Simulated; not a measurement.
# BaTe-BaS mixtures: a scan of ordered alloys across composition

Program: an electronic-structure code, Python API.

The cells in order, each with its output:

```python
from collections import Counter
import warnings

import dft as az
import numpy as np


def rocksalt(first, second, a):
    return (
        az.Lattice.fcc(a)
        .space_group(225)
        .atom(first, (0, 0, 0))
        .atom(second, (0.5, 0.5, 0.5))
        .primitive()
    )
```

```python
A_FIRST, A_LAST = 6.82, 6.39


def solve(name, crystal):
    calc = (
        crystal.calculation()
        .functional("pbe")
        .basis(21 * az.Ha)
        .scf(max_iterations=75)
        .kpoints(spacing=0.3)
        .occupations("fermi_dirac", width=0.02)
        .band_table()
    )
    calc = calc.relax(force_tolerance=0.01, max_steps=30, cell=True)
    return calc.run(threads=1, backend="cpu")
```

```python
def relaxed_twice(name, crystal):
    # the second pass draws mesh and plane waves anew for the relaxed cell
    first = solve(name, crystal)
    again = az.Crystal(lattice=az.Lattice.of(first.lattice.cell_ang))
    for site in first.report["lattice"]["sites"]:
        again = again.atom(site["symbol"], site["position_frac"])
    return solve(name, again)
```

```python
def volume_per_atom(outcome):
    return abs(np.linalg.det(outcome.lattice.cell_ang)) / len(outcome.lattice.sites)
```

```python
def counts(outcome):
    return Counter(site.symbol for site in outcome.lattice.sites)
```

```python
def gap_ev(outcome):
    # nan where the run reports no band edges: a metal, overlapping bands, or a gap that is small against the smearing
    edges = outcome.report.get("band_edges_ev")
    return edges[1] - edges[0] if edges else float("nan")
```

```python
warnings.simplefilter("ignore", az.DeckWarning)
```

```python
# ordered cells: the first k mixed sites take the second element
phases = {}
for k in range(4 + 1):
    a = A_FIRST + (A_LAST - A_FIRST) * k / 4
    cell = rocksalt("Ba", "Te", a).conventional().resolved()
    sites = [site.position for site in cell.sites if site.symbol == "Te"]
    for position in sites[:k]:
        cell = cell.substitution("S", at=position, replaces="Te")
    phases[f"Te{4 - k}S{k}"] = cell.resolved()
```

```python
done = {name: relaxed_twice(name, crystal) for name, crystal in phases.items()}
```

```python
# x is the share of the second element on the mixed sites; both end members stand on this same lattice
x = {name: counts(o)["S"] / (counts(o)["Te"] + counts(o)["S"]) for name, o in done.items()}
first, last = min(x, key=x.get), max(x, key=x.get)
energy = {name: o.report["energy_sigma0_ev"] / len(o.lattice.sites) for name, o in done.items()}
volume = {name: volume_per_atom(o) for name, o in done.items()}
rows = []
for name in sorted(done, key=x.get):
    line = lambda table: (1 - x[name]) * table[first] + x[name] * table[last]
    rows.append((name, x[name], 1000 * (energy[name] - line(energy)), volume[name], 100 * (volume[name] / line(volume) - 1), gap_ev(done[name])))
print("      cell        x(S)  E_mix (meV/atom)  V (A^3/atom)  excess V (%)    gap (eV)")
for row in rows:
    print(f"{str(row[0]):>10}  {row[1]:10.3f}  {row[2]:+16.1f}  {row[3]:12.3f}  {row[4]:+12.2f}  {row[5]:10.2f}")
```

          cell        x(S)  E_mix (meV/atom)  V (A^3/atom)  excess V (%)    gap (eV)
         Te4S0       0.000              +0.0        44.066         +0.00        1.65
         Te3S1       0.250             +56.0        41.629         +0.66        1.74
         Te2S2       0.500             +84.5        39.040         +1.02        1.79
         Te1S3       0.750             +71.1        36.223         +0.81        1.99
         Te0S4       1.000              +0.0        33.221         +0.00        2.23

Caveats:
- Along an axis with an odd division the mesh misses the point at one half; a gap read on a finite mesh is an upper bound on this functional's gap.
- Semilocal gaps usually lie well under measured ones.
- Gaps and levels are Kohn-Sham values on a finite set of k-points, without spin-orbit coupling.
- These are small ordered cells, with both end members on the same lattice, which need not be their own; they aren't random solutions. Differences under 10 to 15 meV an atom lie within the error of mesh and functional.
- The cells are prototypes set up for this calculation and needn't exist.
- Run time: 12 min on 1 thread of Arm Neoverse V2 (shared host), peak memory 0.88 GiB.
